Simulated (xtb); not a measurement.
# GFN1-xTB run of AlAsH3F (SMILES [F][AlH][AsH2])

What is the vertical electron affinity of AlAsH3F at GFN1-xTB? 

The calculation is run with xtb 6.7.1.

2 further runs of the same task are left out: 2 set aside as unsound or not needed.

### 1 The molecule

AlAsH3F: 6 atoms, total charge 0, spin state singlet. SMILES: `[F][AlH][AsH2]`. Geometry: a GFN2-xTB relaxation, a rough one for these elements and not checked as a minimum. This is one conformer, not always the lowest.

Bond lengths: F1–Al2 1.657 Å, Al2–As3 2.399 Å, Al2–H4 1.541 Å, As3–H5 1.518 Å, As3–H6 1.516 Å. Angles: F1–Al2–As3 121.5°, F1–Al2–H4 109.0°, As3–Al2–H4 129.5°, Al2–As3–H5 85.2°, Al2–As3–H6 82.9°, H5–As3–H6 88.6°.

### 2 Energy and gradient at GFN1-xTB

The input, coord:

```
$coord
     -0.754964484049     -3.180881499276      2.276042836283  f
     -0.894445169308     -1.458528417509     -0.335747640562  al
     -0.179353906488      3.017231216884     -0.259516088695  as
     -1.460833883381     -3.205542425203     -2.596162441795  h
      2.372135409720      2.387498883113     -1.407902654630  h
      0.917480930767      2.440241139252      2.323267092137  h
$end
```

Command:

```
$ xtb coord --grad -c 0 -u 0 --json --gfn 1 > coord.out 2> xtb.err
```

Log:

```text
* xtb version 6.7.1
[...]
          :  # basis functions                  30          :
[...]
          :  # electrons                        18          :
[...]
          :  Hamiltonian                  GFN1-xTB          :
[...]
          :  net charge                          0          :
          :  unpaired electrons                  0          :
[...]
   *** convergence criteria satisfied after 11 iterations ***
[...]
         ::                     SUMMARY                     ::
         :::::::::::::::::::::::::::::::::::::::::::::::::::::
         :: total energy             -10.490990397155 Eh    ::
         :: gradient norm              0.028755036836 Eh/a0 ::
         :: HOMO-LUMO gap              4.317915088793 eV    ::
         ::.................................................::
         :: SCC energy               -10.515772255555 Eh    ::
         :: -> electrostatic           0.033461342024 Eh    ::
         :: repulsion energy           0.026222125716 Eh    ::
         :: dispersion energy         -0.001440267316 Eh    ::
         :: halogen bond corr.         0.000000000000 Eh    ::
         :: add. restraining           0.000000000000 Eh    ::
         :: total charge              -0.000000000000 e     ::
         :::::::::::::::::::::::::::::::::::::::::::::::::::::
[...]
         9        2.0000           -0.4052111             -11.0264 (HOMO)
        10                         -0.2465307              -6.7084 (LUMO)
[...]
     #   Z sym  total        # sym  WBO       # sym  WBO       # sym  WBO
 ---------------------------------------------------------------------------
     1   9 f    1.124 --     2 al   1.070
     2  13 al   3.112 --     3 as   1.074     1 f    1.070     4 h    0.822
     3  33 as   3.082 --     2 al   1.074     6 h    0.925     5 h    0.919
                             4 h    0.139
     4   1 h    0.987 --     2 al   0.822     3 as   0.139
     5   1 h    0.999 --     3 as   0.919
     6   1 h    0.999 --     3 as   0.925
 ---------------------------------------------------------------------------
[...]
          | TOTAL ENERGY              -10.490990397155 Eh   |
          | GRADIENT NORM               0.028755036836 Eh/α |
          | HOMO-LUMO GAP               4.317915088793 eV   |
           -------------------------------------------------
[...]
```

Standard error:

```text
normal termination of xtb
```

Wall time 0.052 s (1 thread of AMD EPYC 7R43 (Zen 3), shared host).

### 3 The doublet anion: the charge distribution at GFN1-xTB

The input, mol.coord:

```
$coord
     -0.754964484049     -3.180881499276      2.276042836283  f
     -0.894445169308     -1.458528417509     -0.335747640562  al
     -0.179353906488      3.017231216884     -0.259516088695  as
     -1.460833883381     -3.205542425203     -2.596162441795  h
      2.372135409720      2.387498883113     -1.407902654630  h
      0.917480930767      2.440241139252      2.323267092137  h
$end
```

Command:

```
$ xtb -v --lmo --gfn 1 -c -1 -u 1 -- mol.coord | tee xtb.out
```

Log:

```text
* xtb version 6.7.1
[...]
          :  # basis functions                  30          :
[...]
          :  # electrons                        19          :
[...]
          :  Hamiltonian                  GFN1-xTB          :
[...]
          :  net charge                         -1          :
          :  unpaired electrons                  1          :
[...]
   *** convergence criteria satisfied after 12 iterations ***
[...]
         ::                     SUMMARY                     ::
         :::::::::::::::::::::::::::::::::::::::::::::::::::::
         :: total energy             -10.616151624568 Eh    ::
         :: gradient norm              0.107402866502 Eh/a0 ::
         :: HOMO-LUMO gap              0.804146683964 eV    ::
         ::.................................................::
         :: HOMO orbital eigv.        -0.203402543839 eV    ::
         :: LUMO orbital eigv.         0.600744140126 eV    ::
         ::.................................................::
         :: SCC energy               -10.640933482968 Eh    ::
         :: -> electrostatic           0.143944314111 Eh    ::
         :: repulsion energy           0.026222125716 Eh    ::
         :: dispersion energy         -0.001440267316 Eh    ::
         :: halogen bond corr.         0.000000000000 Eh    ::
         :: add. restraining           0.000000000000 Eh    ::
         :: total charge              -1.000000000000 e     ::
         ::.................................................::
[...]
        10        1.0000           -0.0074749              -0.2034 (HOMO)
        11        0.0000            0.0220769               0.6007 (LUMO)
[...]
     #   Z sym  total        # sym  WBO       # sym  WBO       # sym  WBO
 ---------------------------------------------------------------------------
     1   9 f    0.977 --     2 al   0.955
     2  13 al   2.776 --     1 f    0.955     4 h    0.843     3 as   0.784
     3  33 as   2.612 --     5 h    0.914     6 h    0.889     2 al   0.784
     4   1 h    0.878 --     2 al   0.843
     5   1 h    1.014 --     3 as   0.914
     6   1 h    1.002 --     3 as   0.889
 ---------------------------------------------------------------------------
[...]
          | TOTAL ENERGY              -10.616151624568 Eh   |
          | GRADIENT NORM               0.107402866502 Eh/α |
          | HOMO-LUMO GAP               0.804146683964 eV   |
           -------------------------------------------------
[...]
```

Standard error:

```text
normal termination of xtb
```

It also wrote xtblmoinfo:

```text
6
 9       -0.7549644840       -3.1808814993        2.2760428363 -0.4295856993E+00
13       -0.8944451693       -1.4585284175       -0.3357476406 -0.6507261558E-01
33       -0.1793539065        3.0172312169       -0.2595160887 -0.3525148221E-01
 1       -1.4608338834       -3.2055424252       -2.5961624418 -0.2579975622E+00
 1        2.3721354097        2.3874988831       -1.4079026546 -0.1097584012E+00
 1        0.9174809308        2.4402411393        2.3232670921 -0.1023342394E+00
   10    0.97103703    0.02207694   -0.00747491  -10.64093348
 2       -0.3973038495       -3.2896647453        1.8594998121
 2       -0.7400704622       -3.4636130333        2.6638631821
 2       -1.2341107130       -3.1596724987        1.9846726656
 2       -0.6643165946       -2.6700513363        2.3628535271
 1        1.7054617405        2.4957993031       -1.1523393393
 1        0.5979904532        2.4797148705        1.7167044878
 2       -0.9770236611        2.2341506481       -0.7884182334
 1       -1.4027451277       -2.9943659306       -2.3704020977
 2       -0.1252023876        4.2828783989       -0.1529363096
 2       -0.7524561286       -0.8790956140       -0.2348349094
  0.041705  0.317100  0.513807  0.102226  0.008071  0.017092
  0.001324  0.077775  0.778704  0.008995  0.081582  0.051620
```

Run time: 0.057 s. Hardware: 1 thread of AMD EPYC 7R43 (Zen 3), shared host.

Atomic charges (e):

| atom | Mulliken |
| --- | --- |
| F1 | -0.430 |
| Al2 | -0.065 |
| As3 | -0.035 |
| H4 | -0.258 |
| H5 | -0.110 |
| H6 | -0.102 |

### 4 Summary of results

At GFN1-xTB:

| quantity | value |
| --- | --- |
| singlet AlAsH3F: total energy | -10.49099 Eh |
| singlet AlAsH3F: dipole moment | 2.52 D |
| singlet AlAsH3F: HOMO energy | -11.03 eV |
| singlet AlAsH3F: LUMO energy | -6.71 eV |
| singlet AlAsH3F: HOMO–LUMO gap | 4.32 eV |
| singlet AlAsH3F: dispersion energy | -3.78 kJ/mol |
| singlet AlAsH3F: largest force on an atom | 1.061 eV/Å |
| doublet anion: total energy | -10.61615 Eh |
| doublet anion: HOMO energy (partly filled) | -0.20 eV |
| doublet anion: LUMO energy | 0.60 eV |
| doublet anion: dispersion energy | -3.78 kJ/mol |
| vertical electron affinity (to the doublet anion) | 3.406 eV |

In words: At fixed nuclei the extra electron is bound by 3.41 eV (329 kJ/mol). The largest force (singlet AlAsH3F) is 1.06 eV/Å: the shape isn't a stationary point for this species at this level. A minimal valence basis can't be trusted even for the sign of an electron affinity. xTB total energies overstate such differences by several eV unless an empirical shift is taken off; none is applied here. Mulliken charges (singlet AlAsH3F) run from -0.37 on F1 to +0.40 on Al2.
